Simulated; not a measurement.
# ThRh2Ge2 (ThCr2Si2 type): the equilibrium volume, part 2 of 2

At what volume is ThRh2Ge2 (ThCr2Si2 type) free of pressure?

DFT PBEsol, scalar-relativistic, plane waves, PAW. Earlier steps stand in the parts before.

### 4 Next volume: 18.639 Å³/atom, shape and atoms relaxed (PBEsol, 6×6×6 mesh)

Contents of input.yaml:

```yaml
crystal:
  lattice:
    - [-2.100149777, 2.100149777, 5.2823557673]
    - [2.100149777, -2.100149777, 5.2823557673]
    - [2.100149777, 2.100149777, -5.2823557673]
  atoms:
    - { symbol: Th, position: [0.0, 0.0, 0.0] }
    - { symbol: Rh, position: [0.75, 0.25, 0.5] }
    - { symbol: Rh, position: [0.25, 0.75, 0.5] }
    - { symbol: Ge, position: [0.3746310004, 0.3746310004, 0.0] }
    - { symbol: Ge, position: [0.6253689996, 0.6253689996, 0.0] }
basis:
  ecutwfc: 420
  ecutrho_ratio: 4
kpoints:
  mp_grid: { grid: [6, 6, 6] }
hamiltonian:
  xc: pbesol
scf:
  occupations: { method: gaussian, width: 0.05 }
output:
  forces: true
  stress: true
  eigenvalues: true
relax:
  f_tol: 0.04
  max_steps: 40
  cell: { stress_tol: 0.4, fix: [volume] }
```

Started as:

```
> dft run input.yaml --threads 4 --pin off --max-ram 8192MiB --backend cpu --events-out ev --progress --plain --runs-dir out
```

Output:

```text
Warning: RAYON_NUM_THREADS=4 ignored (pool sized by the plan → 4); use --threads N
basis.fft_grid_basis auto: the FFT boxes are laid along the combinations [[1, 0, 1], [0, 1, 1], [0, 0, 1]] of the cell's own vectors, 4.200, 4.200 and 6.060 Å long. The dense box has 30×30×45 points. Along the cell's own vectors, as sized, it would have 45×45×45, 2.25 times as many. Of the 16 symmetry operations that the crystal satisfies within crystal.symmetry.tolerance (time reversal apart; of a slab, those that keep its plane) the dense box along the cell's own vectors carries 16, and the one as laid loses 12 of those. basis.fft_grid_basis: typed keeps the cell's own vectors: state it where this run's energies or levels are differenced outside the engine with another run's, or held beside a run that keeps those vectors.
Engine: dft, aarch64-unknown-linux-gnu
Pseudopotentials: kind: paw
Pseudopotential: Th, paw, valence charge 12, recommended cutoff 420 eV (normal), Th.paw
Pseudopotential: Rh, paw, valence charge 17, recommended cutoff 420 eV (normal), Rh.paw
Pseudopotential: Ge, paw, valence charge 14, recommended cutoff 420 eV (normal), Ge.paw
Functional definition: PBEsol
  exchange = pbesol_x
  correlation = pbesol_c
Crystal: 5 atoms, lattice volume = 93.194 Å³
Basis set: ecut = 420 eV, 1805 PW (Γ), FFT grids on a1+a3, a2+a3, a3, exchange–correlation on 60×60×90 points (8 copies of the dense FFT grid, shifted against one another)
Bands: 45, of which v1, the nominal top of the filled ones, is band 37 counted from 1 (36 counted from 0)
Symmetry: 16 space group operations
Space group: I4/mmm (ITA 139), of the structure as read, at distance tolerance 4.5e-5 Å
k-points: 30 of 216
Non-local potential: Th, projectors of the file, l = 0: 3, l = 1: 2, l = 2: 2, l = 3: 3
Non-local potential: Rh, projectors of the file, l = 0: 3, l = 1: 2, l = 2: 2, l = 3: 1
Non-local potential: Ge, projectors of the file, l = 0: 2, l = 1: 2, l = 2: 3, l = 3: 1
PAW form: soft (Blöchl's): semilocal exchange-correlation on the pseudo side does not see the compensation charge
PAW frozen core: Th, regenerated for the run's functional, and the local potential with it (the file was generated under x = pbe(κ = 0.804, μ = 0.2195149727645171), c = pbe(β = 0.06672455060314922))
PAW frozen core: Rh, regenerated for the run's functional, and the local potential with it (the file was generated under x = pbe(κ = 0.804, μ = 0.2195149727645171), c = pbe(β = 0.06672455060314922))
PAW frozen core: Ge, regenerated for the run's functional, and the local potential with it (the file was generated under x = pbe(κ = 0.804, μ = 0.2195149727645171), c = pbe(β = 0.06672455060314922))
PAW one-centre angular grid: Th, 590 points (default); XC on 64 Gauss nodes
PAW one-centre angular grid: Rh, 590 points (default); XC on 64 Gauss nodes
PAW one-centre angular grid: Ge, 590 points (default); XC on 64 Gauss nodes
Initial density: superposition of atomic densities (neutral atoms: chi_scale 0, normalization atom), corrected by the library's trained network
Initial wavefunctions: pseudopotential atomic-orbital guess
Functional: x = pbesol(κ = 0.804, μ = 0.12345679012345678), c = pbesol(β = 0.046)
SCF iter   1: F=—  HF=-34245.028777 eV  |F-HF|=—  |Δ(HF+E_count)|=         —  Δρ=8.62e-3  dr2=1.08e-1  ethr=1.77e-3  ⟨swp⟩=5.3  Hψ=4384  notcnv=0
preconditioner: auto → Kerker (q_TF=auto, 2.625 Å⁻¹)  [metal: Δε(μ)=0.045 eV  Ē_g=14.186 eV  σ=0.050 eV  W_gap=0.45  n_scr=32 (ndim 8)  ℏωp=28.8 eV  f_vac=0.000  D(μ)=3.44/eV (n_scr^D=32)]
SCF iter   2: F=—  HF=-34245.017720 eV  |F-HF|=—  |Δ(HF+E_count)|=   1.11e-2  Δρ=2.95e-3  dr2=1.55e-2  ethr=1.46e-4  ⟨swp⟩=1.9  Hψ=1660  notcnv=0  defer=6
SCF iter   3: F=—  HF=-34245.016120 eV  |F-HF|=—  |Δ(HF+E_count)|=   1.60e-3  Δρ=9.23e-4  dr2=1.10e-3  ethr=2.09e-5  ⟨swp⟩=2.0  Hψ=1594  notcnv=0  defer=6
SCF iter   4: F=—  HF=-34245.015950 eV  |F-HF|=—  |Δ(HF+E_count)|=   1.71e-4  Δρ=3.58e-4  dr2=3.39e-4  ethr=1.49e-6  ⟨swp⟩=2.0  Hψ=2105  notcnv=0  defer=6
SCF iter   5: F=—  HF=-34245.015833 eV  |F-HF|=—  |Δ(HF+E_count)|=   1.17e-4  Δρ=1.73e-4  dr2=5.47e-5  ethr=4.59e-7  ⟨swp⟩=2.0  Hψ=2106  notcnv=0  defer=6
SCF iter   6: F=—  HF=-34245.015831 eV  |F-HF|=—  |Δ(HF+E_count)|=   2.25e-6  Δρ=7.25e-5  dr2=5.61e-6  ethr=7.39e-8  ⟨swp⟩=2.0  Hψ=1687  notcnv=0  defer=6
SCF iter   7: F=-34245.015830 eV  HF=-34245.015830 eV  |F-HF|=1.96e-8  |Δ(HF+E_count)|=   1.01e-6  Δρ=7.62e-6  dr2=5.27e-8  ethr=1.35e-10  ⟨swp⟩=7.9  Hψ=6361  notcnv=0
SCF 1 converged in 7 iterations: F = -34245.015830 eV  dr2 = 5.27e-8
relax step   1: F+E_penalty+E_count = -34245.01582952 eV  Δ(F+E_penalty+E_count) = +0.000e0 eV  max|allowed force component| = 3.747e-1 eV/Å  Δτ_max = 0.0000 Å  P = -6.950 GPa  Ω = 93.194 Å³  fix = [volume]  reactions: volume -6.950 GPa  (7 SCF iters, dr2 threshold 1.00e-7 eV, accepted)
[... 14 lines left out ...]
relax step   2: F+E_penalty+E_count = -34245.02471416 eV  Δ(F+E_penalty+E_count) = -8.885e-3 eV  max|allowed force component| = 8.007e-3 eV/Å  Δτ_max = 0.0252 Å  P = -7.525 GPa  Ω = 93.194 Å³  energy of the carried Pulay correction = +2.745e-17 eV  fix = [volume]  reactions: volume -7.525 GPa  (6 SCF iters, dr2 threshold 5.00e-7 eV, accepted)
[... 11 lines left out ...]
relax step   3: F+E_penalty+E_count = -34245.02533183 eV  Δ(F+E_penalty+E_count) = -6.177e-4 eV  max|allowed force component| = 1.919e-4 eV/Å  Δτ_max = 0.0003 Å  P = -7.537 GPa  Ω = 93.194 Å³  energy of the carried Pulay correction = +1.043e-15 eV  fix = [volume]  reactions: volume -7.537 GPa  (6 SCF iters, dr2 threshold 4.08e-7 eV, accepted)
[... 15 lines left out ...]
relax step   4: F+E_penalty+E_count = -34245.02533426 eV  Δ(F+E_penalty+E_count) = -2.433e-6 eV  max|allowed force component| = 1.913e-4 eV/Å  Δτ_max = 0.0000 Å  P = -7.537 GPa  Ω = 93.194 Å³  fix = [volume]  reactions: volume -7.537 GPa  stress off target by 2.17e-2 GPa on what of the cell is left free  SCF on the basis re-selected at this cell (its energy is not comparable with the rows above)  (7 SCF iters)
basis re-selected at this cell: Δ(F+E_penalty+E_count) = -2.433e-6 eV, ΔP = -0.000 GPa vs the last step (what re-selecting the basis moved, of the pressure what is left beyond the Pulay correction that the steps carried, after the strain that the cell walked since its last selection, with what the two solves' SCF thresholds leave and, on support functions, any second-order correction that the steps lacked; it is no measure of the basis error at this ecutwfc). This SCF's stress stands 2.17e-2 GPa from its target on what of the cell is left free (relax.cell.stress_tol is 4.00e-1 GPa) and its largest allowed force component is 1.91e-4 eV/Å (relax.f_tol is 4.00e-2 eV/Å): within both
SCF converged after 7 iterations
Free energy (F): -34245.025334 eV
Harris-Foulkes:  -34245.025334 eV  (|F-HF|=0.00e0)
Internal energy: -34245.021050 eV  (E = F + TS)
E sigma→0 (E₀):  -34245.023192 eV
Entropy (-TS):   -0.004285 eV (-0.857 meV/atom)
Fermi energy:    16.449517 eV
--- Per-component energies (eV) ---
  E_band       = -438.660586
  E_kinetic    = 1597.806764
  E_local      = -9293.045301  (includes V_loc(G=0)·N_el)
  E_nonlocal   = 1714.756866
  E_hartree    = 3814.942098
  E_xc         = -979.081020
  E_vxc        = -865.780249  (∫ρ·V_xc dr)
  E_paw        = -22882.466671  (= ΣΔE_a)
  E_vpaw       = -1222.285171  (= ΣTr[D̂ρ^β])
  E_aug_tail   = 0.002303  (compensation charges beyond the density's cutoff)
  E_ewald      = -8220.461689
  E_core_change = 2.525600  (= ΣΔE_core)
  E_smearing   = -0.004285  (= −TS)
  E_closure    = 0.000000  (closes the sum)
  Σ components = -34245.025334   (vs F -34245.025334, Δ=0.00e0)
--- Forces (eV/Å), atoms counted from 1 ---
  atom   1  Th    -0.00000000     0.00000000     0.00000000
  atom   2  Rh    -0.00000000     0.00000000     0.00000000
  atom   3  Rh     0.00000000     0.00000000     0.00000000
  atom   4  Ge     0.00000000     0.00000000     0.00019128
  atom   5  Ge     0.00000000     0.00000000    -0.00019128
  max |Σ_I F_I| component: 1.39e-17 eV/Å
--- Stress (GPa, compression-positive) ---
       -7.548161       0.000000       0.000000
        0.000000      -7.548161       0.000000
        0.000000      -0.000000      -7.515571
  P = ⅓ Tr σ = -7.5373 GPa (-75.373 kbar)
--- Band table (eV; the first three rows and the last of 30) ---
  k-point 0: bands = ["-62.0419", "-62.0211", "-30.0655", "-30.0655", "-29.9380", "-29.9349", "-29.9349", "-29.9088", "-23.3109", "-8.0290", "-7.9810", "-7.9810", "-7.9205", "-7.9205", "-7.9182", "-7.9156", "-7.9136", "-7.9010", "-7.8799", "-1.2179", "-1.0857", "-1.0857", "5.2984", "8.1683", "10.3741", "12.2070", "12.2070", "12.3118", "13.5678", "14.0569", "14.0569", "14.2543", "14.5970", "15.2097", "15.2097", "15.3053", "15.3206", "16.2791", "17.1876", "17.1876", "18.4203", "18.4238", "18.5715", "18.8554", "18.8554"]
[... 3 lines left out ...]
--- Relaxed structure (3 steps of the walk, 3 accepted, 1 SCFs on fresh bases) ---
  F+E_penalty+E_count = -34245.02533426 eV   max|allowed force component| = 1.913e-4 eV/Å   (the final SCF, on the basis selected at the relaxed cell)
  cell:  # Å, volume = 93.1940 Å³
    - [-2.1009817237187804, 2.1009817237187804, 5.278173181222089]
    - [2.1009817237187804, -2.1009817237187804, 5.278173181222089]
    - [2.1009817237187804, 2.1009817237187804, -5.278173181222089]
  atoms:
    - { symbol: Th, position: [-2.2352949731755672e-35, 1.8226251319739241e-34, 1.5990956346563674e-34] }
    - { symbol: Rh, position: [0.7499999999999999, 0.25, 0.5] }
    - { symbol: Rh, position: [0.25, 0.7499999999999999, 0.5] }
    - { symbol: Ge, position: [0.37698559926413006, 0.37698559926413006, 3.358471768602617e-34] }
    - { symbol: Ge, position: [0.62301440073587, 0.62301440073587, 4.199896753217647e-34] }
```

Wall time 9.2 s (4 threads of Arm Neoverse V2, shared host); peak memory 0.53 GiB.

Relaxation path:

```tsv
step	energy from step 1 (meV/atom)	largest force component (eV/Å)	pressure (GPa)	volume (Å³/atom)
1	0.0	0.375	-6.95	18.639
2	-1.8	0.008	-7.53	18.639
3	-1.9	0.000	-7.54	18.639
4	-1.9	0.000	-7.54	18.639
```

Step 1 is the start. Step 4 repeats the geometry before it on a plane-wave basis chosen anew for the final cell, which leaves the energy as it was. The run keeps the 16 symmetry operations that it found, so it can't reach a distortion that breaks them.

This gives: volume 18.639 Å³/atom, pressure -7.54 GPa, a metal on this mesh.

### 5 Next volume: 17.707 Å³/atom, shape and atoms relaxed (PBEsol, 6×6×6 mesh)

Contents of input.yaml:

```yaml
crystal:
  lattice:
    - [-2.0653649834, 2.0653649834, 5.188695333]
    - [2.0653649834, -2.0653649834, 5.188695333]
    - [2.0653649834, 2.0653649834, -5.188695333]
  atoms:
    - { symbol: Th, position: [0.0, 0.0, 0.0] }
    - { symbol: Rh, position: [0.75, 0.25, 0.5] }
    - { symbol: Rh, position: [0.25, 0.75, 0.5] }
    - { symbol: Ge, position: [0.3769855993, 0.3769855993, 0.0] }
    - { symbol: Ge, position: [0.6230144007, 0.6230144007, 0.0] }
basis:
  ecutwfc: 420
  ecutrho_ratio: 4
kpoints:
  mp_grid: { grid: [6, 6, 6] }
hamiltonian:
  xc: pbesol
scf:
  occupations: { method: gaussian, width: 0.05 }
output:
  forces: true
  stress: true
  eigenvalues: true
relax:
  f_tol: 0.04
  max_steps: 40
  cell: { stress_tol: 0.4, fix: [volume] }
```

Started as:

```
> dft run input.yaml --threads 4 --pin off --max-ram 8192MiB --backend cpu --events-out ev --progress --plain --runs-dir out
```

Output (excerpt; [...] marks lines left out):

```text
Warning: RAYON_NUM_THREADS=4 ignored (pool sized by the plan → 4); use --threads N
[...]
[... 5 set-up lines as earlier in the session ...]
[...]
Crystal: 5 atoms, lattice volume = 88.534 Å³
[...]
    - [2.0668652872061344, 2.0668652872061344, -5.181165288307661]
  atoms:
    - { symbol: Th, position: [1.3425338184563952e-19, 1.3425338184563955e-19, 1.0053396072757728e-35] }
    - { symbol: Rh, position: [0.7499999999999999, 0.25000000000000006, 0.49999999999999994] }
    - { symbol: Rh, position: [0.25000000000000006, 0.7499999999999999, 0.49999999999999994] }
    - { symbol: Ge, position: [0.37871590640393327, 0.37871590640393327, 1.0337395441043892e-34] }
    - { symbol: Ge, position: [0.6212840935960667, 0.6212840935960667, 1.0922388983928412e-34] }
```

Run time: 9 s. Hardware: 4 threads of Arm Neoverse V2, shared host; peak memory 0.52 GiB.

How the relaxation went:

```tsv
step	energy from step 1 (meV/atom)	largest force component (eV/Å)	pressure (GPa)	volume (Å³/atom)
1	0.0	0.348	0.49	17.707
2	-1.1	0.003	0.06	17.707
3	-1.3	0.006	0.04	17.707
4	-1.3	0.006	0.04	17.707
```

Step 1 is the start. Step 4 repeats the geometry before it on a plane-wave basis chosen anew for the final cell, which leaves the energy as it was.

In short: volume 17.707 Å³/atom, pressure 0.04 GPa, a metal on this mesh.

### 6 The same volume on a finer mesh, shape and atoms relaxed

Contents of input.yaml:

```yaml
crystal:
  lattice:
    - [-2.0668652872, 2.0668652872, 5.1811652883]
    - [2.0668652872, -2.0668652872, 5.1811652883]
    - [2.0668652872, 2.0668652872, -5.1811652883]
  atoms:
    - { symbol: Th, position: [0.0, 0.0, 0.0] }
    - { symbol: Rh, position: [0.75, 0.25, 0.5] }
    - { symbol: Rh, position: [0.25, 0.75, 0.5] }
    - { symbol: Ge, position: [0.3787159064, 0.3787159064, 0.0] }
    - { symbol: Ge, position: [0.6212840936, 0.6212840936, 0.0] }
basis:
  ecutwfc: 420
  ecutrho_ratio: 4
kpoints:
  mp_grid: { grid: [10, 10, 10] }
hamiltonian:
  xc: pbesol
scf:
  occupations: { method: gaussian, width: 0.05 }
output:
  forces: true
  stress: true
  eigenvalues: true
relax:
  f_tol: 0.01
  max_steps: 40
  cell: { stress_tol: 0.1, fix: [volume] }
```

Started as:

```
> dft run input.yaml --threads 4 --pin off --max-ram 8192MiB --backend cpu --events-out ev --progress --plain --runs-dir out
```

Output (excerpt; [...] marks lines left out):

```text
Warning: RAYON_NUM_THREADS=4 ignored (pool sized by the plan → 4); use --threads N
[...]
[... 5 set-up lines as earlier in the session ...]
[...]
Crystal: 5 atoms, lattice volume = 88.534 Å³
[...]
    - [2.0682682430877484, 2.0682682430877484, -5.1741386552501565]
  atoms:
    - { symbol: Th, position: [-6.277750923718801e-21, -6.277750923718804e-21, 4.804655793121244e-36] }
    - { symbol: Rh, position: [0.7499999999999999, 0.25000000000000006, 0.49999999999999994] }
    - { symbol: Rh, position: [0.25000000000000006, 0.7499999999999999, 0.49999999999999994] }
    - { symbol: Ge, position: [0.37862497769574144, 0.37862497769574144, 2.4103433263751392e-36] }
    - { symbol: Ge, position: [0.6213750223042586, 0.6213750223042586, -4.499371487659937e-36] }
```

It took 21 s on 4 threads of Arm Neoverse V2, shared host; peak memory 0.67 GiB.

Relaxation path:

```tsv
step	energy from step 1 (meV/atom)	largest force component (eV/Å)	pressure (GPa)	volume (Å³/atom)
1	0.0	0.005	0.04	17.707
2	0.0	0.006	0.06	17.707
3	0.0	0.006	0.06	17.707
```

Step 1 is the start. Step 3 repeats the geometry before it on a plane-wave basis chosen anew for the final cell, which leaves the energy as it was.

This gives: volume 17.707 Å³/atom, pressure 0.06 GPa, a metal on this mesh.

### 7 Stepping to 17.778 Å³/atom, shape and atoms relaxed

Contents of input.yaml:

```yaml
crystal:
  lattice:
    - [-2.0710222653, 2.0710222653, 5.1810283287]
    - [2.0710222653, -2.0710222653, 5.1810283287]
    - [2.0710222653, 2.0710222653, -5.1810283287]
  atoms:
    - { symbol: Th, position: [0.0, 0.0, 0.0] }
    - { symbol: Rh, position: [0.75, 0.25, 0.5] }
    - { symbol: Rh, position: [0.25, 0.75, 0.5] }
    - { symbol: Ge, position: [0.3786249777, 0.3786249777, 0.0] }
    - { symbol: Ge, position: [0.6213750223, 0.6213750223, 0.0] }
basis:
  ecutwfc: 420
  ecutrho_ratio: 4
kpoints:
  mp_grid: { grid: [10, 10, 10] }
hamiltonian:
  xc: pbesol
scf:
  occupations: { method: gaussian, width: 0.05 }
output:
  forces: true
  stress: true
  eigenvalues: true
relax:
  f_tol: 0.01
  max_steps: 40
  cell: { stress_tol: 0.1, fix: [volume] }
```

Started as:

```
> dft run input.yaml --threads 4 --pin off --max-ram 8192MiB --backend cpu --events-out ev --progress --plain --runs-dir out
```

Output (excerpt; [...] marks lines left out):

```text
Warning: RAYON_NUM_THREADS=4 ignored (pool sized by the plan → 4); use --threads N
[...]
[... 5 set-up lines as earlier in the session ...]
[...]
Crystal: 5 atoms, lattice volume = 88.888 Å³
[...]
    - [2.07125884382417, -2.07125884382417, 5.1798448454876835]
    - [2.07125884382417, 2.07125884382417, -5.1798448454876835]
  atoms:
    - { symbol: Th, position: [-8.71820333907172e-37, 5.87790730835952e-73, -8.71820333907172e-37] }
    - { symbol: Rh, position: [0.75, 0.25, 0.5] }
    - { symbol: Rh, position: [0.25, 0.75, 0.5] }
    - { symbol: Ge, position: [0.3785246626958334, 0.3785246626958334, 1.6709889733220797e-36] }
    - { symbol: Ge, position: [0.6214753373041665, 0.6214753373041665, 1.6709889733220797e-36] }
```

Wall time 21 s (4 threads of Arm Neoverse V2, shared host); peak memory 0.67 GiB.

Relaxation path:

```tsv
step	energy from step 1 (meV/atom)	largest force component (eV/Å)	pressure (GPa)	volume (Å³/atom)
1	0.0	0.020	-0.63	17.778
2	0.0	0.002	-0.60	17.778
3	0.0	0.002	-0.60	17.778
```

Step 1 is the start. Step 3 repeats the geometry before it on a plane-wave basis chosen anew for the final cell, which leaves the energy as it was. The run keeps the 16 symmetry operations that it found, so it can't reach a distortion that breaks them.

Read off: volume 17.778 Å³/atom, pressure -0.60 GPa, metallic.

### 8 Volume 17.714 Å³/atom, shape and atoms relaxed

Contents of input.yaml:

```yaml
crystal:
  lattice:
    - [-2.0687651485, 2.0687651485, 5.1736085631]
    - [2.0687651485, -2.0687651485, 5.1736085631]
    - [2.0687651485, 2.0687651485, -5.1736085631]
  atoms:
    - { symbol: Th, position: [0.0, 0.0, 0.0] }
    - { symbol: Rh, position: [0.75, 0.25, 0.5] }
    - { symbol: Rh, position: [0.25, 0.75, 0.5] }
    - { symbol: Ge, position: [0.3785246627, 0.3785246627, 0.0] }
    - { symbol: Ge, position: [0.6214753373, 0.6214753373, 0.0] }
basis:
  ecutwfc: 420
  ecutrho_ratio: 4
kpoints:
  mp_grid: { grid: [10, 10, 10] }
hamiltonian:
  xc: pbesol
scf:
  occupations: { method: gaussian, width: 0.05 }
output:
  forces: true
  stress: true
  eigenvalues: true
relax:
  f_tol: 0.01
  max_steps: 40
  cell: { stress_tol: 0.1, fix: [volume] }
```

Started as:

```
> dft run input.yaml --threads 4 --pin off --max-ram 8192MiB --backend cpu --events-out ev --progress --plain --runs-dir out
```

Output (excerpt; [...] marks lines left out):

```text
Warning: RAYON_NUM_THREADS=4 ignored (pool sized by the plan → 4); use --threads N
[...]
[... 5 set-up lines as earlier in the session ...]
[...]
Crystal: 5 atoms, lattice volume = 88.568 Å³
[...]
    - [2.0683303702545746, -2.0683303702545746, 5.175783852795714]
    - [2.0683303702545746, 2.0683303702545746, -5.175783852795714]
  atoms:
    - { symbol: Th, position: [1.0706054640292336e-34, -3.0837355260397945e-35, 7.971313302900851e-35] }
    - { symbol: Rh, position: [0.75, 0.25, 0.5] }
    - { symbol: Rh, position: [0.25, 0.75, 0.5] }
    - { symbol: Ge, position: [0.3786439025468014, 0.3786439025468014, -3.910276126357848e-35] }
    - { symbol: Ge, position: [0.6213560974531986, 0.6213560974531986, -8.244339211209756e-35] }
```

Wall time 21 s (4 threads of Arm Neoverse V2, shared host); peak memory 0.67 GiB.

Step by step:

```tsv
step	energy from step 1 (meV/atom)	largest force component (eV/Å)	pressure (GPa)	volume (Å³/atom)
1	0.0	0.022	0.02	17.714
2	0.0	0.001	-0.01	17.714
3	0.0	0.001	-0.01	17.714
```

Step 1 is the start. Step 3 repeats the geometry before it on a plane-wave basis chosen anew for the final cell, which leaves the energy as it was.

Result: volume 17.714 Å³/atom, pressure -0.01 GPa, no gap.

### 9 The volume search in one table

```tsv
step	level	mesh	relaxed	volume (Å³/atom)	pressure (GPa)
2	PBEsol	6×6×6	nothing	19.620	-12.83
3	PBEsol	6×6×6	shape, atoms	19.620	-13.23
4	PBEsol	6×6×6	shape, atoms	18.639	-7.54
5	PBEsol	6×6×6	shape, atoms	17.707	0.04
6	PBEsol	10×10×10	shape, atoms	17.707	0.06
7	PBEsol	10×10×10	shape, atoms	17.778	-0.60
8	PBEsol	10×10×10	shape, atoms	17.714	-0.01
```

The cell before and after:

| cell as typed | before | after | change |
| --- | --- | --- | --- |
| a (Å) | 6.273 | 5.945 | -5.2 % |
| b (Å) | 6.273 | 5.945 | -5.2 % |
| c (Å) | 6.273 | 5.945 | -5.2 % |
| α (°) | 140.73 | 139.28 | -1.45° |
| β (°) | 140.73 | 139.28 | -1.45° |
| γ (°) | 56.74 | 58.95 | +2.21° |
| volume (Å³/atom) | 19.620 | 17.714 | -9.7 % |
| shortest distance (Å) | 2.513 | 2.460 | -2.1 % |
| space group | I4/mmm | I4/mmm | same |

### 10 Summary of results

What follows sums up all 2 parts. Changes of volume or cell count from the first structure of part 1.

```
         quantity                                                                       value
           volume                                                              17.714 Å³/atom
         pressure                                                                   -0.01 GPa
conventional cell  a = 4.137 Å, b = 4.137 Å, c = 10.352 Å, α = 90.00°, β = 90.00°, γ = 90.00°
  gap on the mesh                                                                none (metal)
```

From the first run shown, the volume went from 19.62 to 17.71 Å³/atom (-9.7 %) in 7 runs, where the pressure is zero within 0.01 GPa. Spin–orbit coupling is left out, though the cell holds Th; in elements this heavy it can shift levels and gaps by tenths of an eV.
